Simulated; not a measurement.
# ZnCd2Se3: what a guessed cell relaxes into

The task: take a trial cell of ZnCd2Se3 to zero force and stress.

Program: an electronic-structure code. Level of theory: DFT PBE, scalar-relativistic, plane waves, PAW. These are calculated values, not measurements.

### Step 1. The structure to begin with

It takes space group P3m1 (No. 156, trigonal). Conventional cell: a = 4.111 Å, b = 4.111 Å, c = 10.071 Å, α = 90.00°, β = 90.00°, γ = 120.00°. Zn (site symmetry 3m) has 4 Se at 2.52 Å as nearest neighbours. Cd (site symmetry 3m) is surrounded by 4 Se at 2.52 Å. Se (site symmetry 3m) is surrounded by 3 Cd at 2.52 Å and 1 Zn at 2.52 Å. Around Se (site symmetry 3m) lie 3 Zn at 2.52 Å and 1 Cd at 2.52 Å. Se (site symmetry 3m) has 4 Cd at 2.52 Å as nearest neighbours.

Coordinates:

```xyz
6
Lattice="4.1114 0.0000 0.0000 -2.0557 3.5606 0.0000 0.0000 0.0000 10.0708" Properties=species:S:1:pos:R:3 pbc="T T T"
Zn    0.0000    2.3737    6.7139
Cd    0.0000    0.0000    0.0000
Cd    2.0557    1.1869    3.3569
Se    0.0000    2.3737    9.2316
Se    2.0557    1.1869    5.8746
Se    0.0000    0.0000    2.5177
```

The start is an ordering of an alloy on its end members' structure types: elements ordered on the sites of the ZnSe type, Zn/Cd on Zn (P3m1, No. 156).

### Step 2. A first look at the guess

Contents of input.yaml:

```yaml
crystal:
  lattice:
    - [4.11138845, 0.0, 0.0]
    - [-2.05569422, 3.56056684, 0.0]
    - [0.0, 0.0, 10.07080383]
  atoms:
    - { symbol: Zn, position: [0.33333333, 0.66666667, 0.66666667] }
    - { symbol: Cd, position: [0.0, 0.0, 0.0] }
    - { symbol: Cd, position: [0.66666667, 0.33333333, 0.33333333] }
    - { symbol: Se, position: [0.33333333, 0.66666667, 0.91666667] }
    - { symbol: Se, position: [0.66666667, 0.33333333, 0.58333333] }
    - { symbol: Se, position: [0.0, 0.0, 0.25] }
basis:
  ecutwfc: 420
kpoints:
  mp_grid: { grid: [6, 6, 2] }
hamiltonian:
  xc: pbe
scf:
  occupations: { method: gaussian, width: 0.1 }
  lower_state_search: "off"
output:
  forces: true
  stress: true
  eigenvalues: true
```

Command:

```bash
dft run input.yaml --threads 1 --pin off --max-ram 2560MiB --backend cpu --events-out ev --progress --plain --runs-dir out
```

Output (excerpt; [...] marks lines left out):

```text
Warning: RAYON_NUM_THREADS=1 ignored (pool sized by the plan → 1); use --threads N
[...]
Pseudopotentials: kind: paw
Pseudopotential: Zn, paw, valence charge 12, recommended cutoff 420 eV (normal), Zn.paw
Pseudopotential: Cd, paw, valence charge 20, recommended cutoff 420 eV (normal), Cd.paw
Pseudopotential: Se, paw, valence charge 16, recommended cutoff 420 eV (normal), Se.paw
Functional definition: PBE
[...]
Crystal: 6 atoms, lattice volume = 147.425 Å³
Basis set: ecut = 420 eV, 2853 PW (Γ), exchange–correlation on 60×60×144 points (8 copies of the dense FFT grid, shifted against one another)
Bands: 60, of which v1, the nominal top of the filled ones, is band 50 counted from 1 (49 counted from 0)
[...]
SCF converged after 7 iterations
Free energy (F): -36238.394065 eV
[...]
E sigma→0 (E₀):  -36238.394065 eV
Fermi energy:    8.794380 eV
[...]
--- Forces (eV/Å), atoms counted from 1 ---
  atom   1  Zn    -0.00000000     0.00000000     0.09100143
  atom   2  Cd    -0.00000000     0.00000000    -0.09189910
  atom   3  Cd    -0.00000000     0.00000000     0.01905945
  atom   4  Se     0.00000000     0.00000000    -1.30769189
  atom   5  Se     0.00000000     0.00000000     1.30030702
  atom   6  Se     0.00000000     0.00000000    -0.01076212
[...]
--- Stress (GPa, compression-positive) ---
        8.175905       0.000000       0.000000
        0.000000       8.175905       0.000000
        0.000000      -0.000000       8.059234
  P = ⅓ Tr σ = 8.1370 GPa (81.370 kbar)
--- Band table (eV; the first three rows and the last of 14) ---
[...]
```

It took 10 s on 1 thread of Intel Xeon Platinum 8488C (Sapphire Rapids), shared host; peak memory 0.48 GiB.

The probe gives pressure 8.1 GPa, largest force 1.31 eV/Å, gap on this mesh 0.86 eV. A cheap, loose relaxation comes first.

[end of part 1 of 3]
